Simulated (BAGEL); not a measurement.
# CHClFNOSi (SMILES O=C=N[SiH](F)Cl): HF/STO-3G (density fitting with cc-pvqz-jkfit)

What is the vertical ionisation energy of CHClFNOSi at HF/STO-3G (density fitting with cc-pvqz-jkfit)? 

Program for the calculation: BAGEL 1.2.2.

4 further runs of the same task are left out: 3 that didn't finish, 1 set aside as unsound or not needed.

### 1 The system as given

The species is CHClFNOSi (7 atoms), meant as a singlet with charge 0. As SMILES, `O=C=N[SiH](F)Cl`. Geometry: relaxed at PBE0-D4/def2-TZVP. This is one conformer, not always the lowest.

Bond lengths: O1–C2 1.159 Å, C2–N3 1.198 Å, N3–Si4 1.686 Å, Si4–F5 1.581 Å, Si4–Cl6 2.029 Å, Si4–H7 1.466 Å. Angles: O1–C2–N3 177.6°, C2–N3–Si4 156.6°, N3–Si4–F5 108.1°, N3–Si4–Cl6 110.5°, F5–Si4–Cl6 108.3°, N3–Si4–H7 110.6°, F5–Si4–H7 109.0°, Cl6–Si4–H7 110.3°.

### 2 A single-point energy at HF/STO-3G (density fitting with cc-pvqz-jkfit)

Input file input.json:

```json
{ "bagel" : [

{
  "title" : "molecule",
  "basis" : "sto-3g",
  "df_basis" : "cc-pvqz-jkfit",
  "angstrom" : true,
  "geometry" : [
    { "atom" : "O", "xyz" : [    0.815200,   -2.357500,    1.658700 ] },
    { "atom" : "C", "xyz" : [    0.512200,   -1.559700,    0.874600 ] },
    { "atom" : "N", "xyz" : [    0.199300,   -0.771000,    0.028300 ] },
    { "atom" : "Si", "xyz" : [   -0.274200,    0.722000,   -0.596700 ] },
    { "atom" : "F", "xyz" : [    0.917700,    1.292700,   -1.464400 ] },
    { "atom" : "Cl", "xyz" : [   -0.652900,    2.033600,    0.904000 ] },
    { "atom" : "H", "xyz" : [   -1.456100,    0.571700,   -1.450200 ] }
  ]
},
{ "title" : "hf" },
{ "title" : "print", "file" : "orbitals.molden", "orbitals" : true }

]}
```

Launch:

```
BAGEL_NUM_THREADS=1 BAGEL input.json > input.out
```

Standard output:

```text
* using 1 threads per process

  ===============================================================
  ===============================================================

  *** Geometry ***

  { "atom" : "O", "xyz" : [      1.540505,     -4.455029,      3.134489 ] },
  { "atom" : "C", "xyz" : [      0.967918,     -2.947406,      1.652754 ] },
  { "atom" : "N", "xyz" : [      0.376622,     -1.456979,      0.053479 ] },
  { "atom" : "Si", "xyz" : [     -0.518163,      1.364382,     -1.127600 ] },
  { "atom" : "F", "xyz" : [      1.734202,      2.442849,     -2.767315 ] },
  { "atom" : "Cl", "xyz" : [     -1.233802,      3.842947,      1.708312 ] },
  { "atom" : "H", "xyz" : [     -2.751630,      1.080356,     -2.740481 ] },

  Number of auxiliary basis functions:      771

  Since a DF basis is specified, we compute 2- and 3-index integrals:
    o Being stored without compression. Storage requirement is 0.009 GB

  Number of basis functions:       39
  Number of electrons      :       62

    * METHOD: MOLECULE                             0.39

  *** RHF ***

  === Nuclear Repulsion ===
   337.9617615255

      * DIIS with orbital gradients will be used.

  === RHF iteration (sto-3g) ===
      0      -1003.71503021          0.01760938           0.06
      1      -1003.83715186          0.00962895           0.05
      2      -1003.86700996          0.00220768           0.05
      3      -1003.86908207          0.00063480           0.05
      4      -1003.86933376          0.00016235           0.05
      5      -1003.86935954          0.00003602           0.05
      6      -1003.86936126          0.00001452           0.05
      7      -1003.86936163          0.00000665           0.05
      8      -1003.86936172          0.00000269           0.05
      9      -1003.86936174          0.00000058           0.05
     10      -1003.86936174          0.00000028           0.05
     11      -1003.86936174          0.00000009           0.05
     12      -1003.86936174          0.00000003           0.05
     13      -1003.86936174          0.00000001           0.05
     14      -1003.86936174          0.00000000           0.05
    * SCF iteration converged.

    * Permanent dipole moment:
           (    0.300466,     0.189359,     0.790258) a.u.

    * METHOD: HF                                   0.89

    * METHOD: PRINT                                0.00

  ===============================================================
```

Wall time 1.6 s (1 thread of Intel Xeon 6975P-C (Granite Rapids), shared host); peak memory 0.1 GiB.

### 3 The doublet cation at the same level

Input file input.json:

```json
{ "bagel": [

{
  "title": "molecule",
  "basis": "sto-3g",
  "df_basis": "cc-pvqz-jkfit",
  "angstrom": true,
  "geometry": [
    { "atom": "O", "xyz": [    0.815200,   -2.357500,    1.658700 ] },
    { "atom": "C", "xyz": [    0.512200,   -1.559700,    0.874600 ] },
    { "atom": "N", "xyz": [    0.199300,   -0.771000,    0.028300 ] },
    { "atom": "Si", "xyz": [   -0.274200,    0.722000,   -0.596700 ] },
    { "atom": "F", "xyz": [    0.917700,    1.292700,   -1.464400 ] },
    { "atom": "Cl", "xyz": [   -0.652900,    2.033600,    0.904000 ] },
    { "atom": "H", "xyz": [   -1.456100,    0.571700,   -1.450200 ] }
  ]
},
{
  "title": "uhf",
  "charge": 1,
  "nopen": 1
},
{
  "title": "print",
  "file": "orbitals.molden",
  "orbitals": true
}

]}
```

Launch:

```
BAGEL_NUM_THREADS=1 BAGEL input.json > input.out
```

Standard output:

```text
* using 1 threads per process

  ===============================================================
  ===============================================================

  *** Geometry ***

  { "atom" : "O", "xyz" : [      1.540505,     -4.455029,      3.134489 ] },
  { "atom" : "C", "xyz" : [      0.967918,     -2.947406,      1.652754 ] },
  { "atom" : "N", "xyz" : [      0.376622,     -1.456979,      0.053479 ] },
  { "atom" : "Si", "xyz" : [     -0.518163,      1.364382,     -1.127600 ] },
  { "atom" : "F", "xyz" : [      1.734202,      2.442849,     -2.767315 ] },
  { "atom" : "Cl", "xyz" : [     -1.233802,      3.842947,      1.708312 ] },
  { "atom" : "H", "xyz" : [     -2.751630,      1.080356,     -2.740481 ] },

  Number of auxiliary basis functions:      771

  Since a DF basis is specified, we compute 2- and 3-index integrals:
    o Being stored without compression. Storage requirement is 0.009 GB

  Number of basis functions:       39
  Number of electrons      :       62

    * METHOD: MOLECULE                             0.39

  *** Open-shell HF ***

  === Nuclear Repulsion ===
   337.9617615255

      * DIIS with orbital gradients will be used.

  === UHF iteration (sto-3g) ===
      0      -1003.35486193          0.03818343           0.11
      1      -1003.50051196          0.02894437           0.10
      2      -1003.53942056          0.02109270           0.10
      3      -1003.58741865          0.00202831           0.11
      4      -1003.59222040          0.00148934           0.10
      5      -1003.59532600          0.00108394           0.10
      6      -1003.59765370          0.00044380           0.09
      7      -1003.59780913          0.00009508           0.09
      8      -1003.59781918          0.00003995           0.09
      9      -1003.59782202          0.00002927           0.09
     10      -1003.59782327          0.00002525           0.09
     11      -1003.59782400          0.00002462           0.09
     12      -1003.59782477          0.00002437           0.09
     13      -1003.59782621          0.00002404           0.09
     14      -1003.59783163          0.00002296           0.11
     15      -1003.59783939          0.00002156           0.10
     16      -1003.59784638          0.00001982           0.09
     17      -1003.59785696          0.00001961           0.09
     18      -1003.59786049          0.00001559           0.09
     19      -1003.59787082          0.00001893           0.09
     20      -1003.59787170          0.00001565           0.09
     21      -1003.59787422          0.00001286           0.09
     22      -1003.59787378          0.00000953           0.09
     23      -1003.59787667          0.00001898           0.09
     24      -1003.59787560          0.00000662           0.09
     25      -1003.59787672          0.00000560           0.09
     26      -1003.59787727          0.00000444           0.09
     27      -1003.59787764          0.00000398           0.09
     28      -1003.59787849          0.00000257           0.09
     29      -1003.59787885          0.00000226           0.10
     30      -1003.59787885          0.00000236           0.09
     31      -1003.59787893          0.00000078           0.09
     32      -1003.59787894          0.00000034           0.09
     33      -1003.59787894          0.00000020           0.09
     34      -1003.59787894          0.00000008           0.09
     35      -1003.59787894          0.00000004           0.09
     36      -1003.59787894          0.00000002           0.09
     37      -1003.59787894          0.00000002           0.10
     38      -1003.59787894          0.00000001           0.09
     39      -1003.59787894          0.00000001           0.09
     40      -1003.59787894          0.00000001           0.09
    * SCF iteration converged.

    * S^2 (UHF) is 0.9461

    * Permanent dipole moment:
           (   -0.164084,     2.757145,     0.019782) a.u.

    * METHOD: UHF                                  4.03

    * METHOD: PRINT                                0.00

  ===============================================================
```

It took 4.8 s on 1 thread of Intel Xeon 6975P-C (Granite Rapids), shared host; peak memory 0.099 GiB.

### 4 Outcome

Level: HF/STO-3G (density fitting with cc-pvqz-jkfit).

| quantity | value |
| --- | --- |
| singlet CHClFNOSi: total energy | -1003.86936 Eh |
| singlet CHClFNOSi: dipole moment | 2.20 D |
| singlet CHClFNOSi: HOMO energy | -9.30 eV |
| singlet CHClFNOSi: LUMO energy | 7.73 eV |
| singlet CHClFNOSi: HOMO–LUMO gap | 17.02 eV |
| doublet cation: total energy | -1003.59788 Eh |
| doublet cation: ⟨S²⟩ | 0.946 |
| vertical ionisation energy (to the doublet cation) | 7.387 eV |

In words: The vertical ionisation energy comes to 7.39 eV (713 kJ/mol). −ε(HOMO) before ionisation, 9.30 eV, is 1.91 eV above this ionisation energy. In a minimal basis such a difference can be off by several eV, whatever the method. ⟨S²⟩ (doublet cation) is 0.95 where a pure doublet has 0.75: the reference is spin-contaminated.
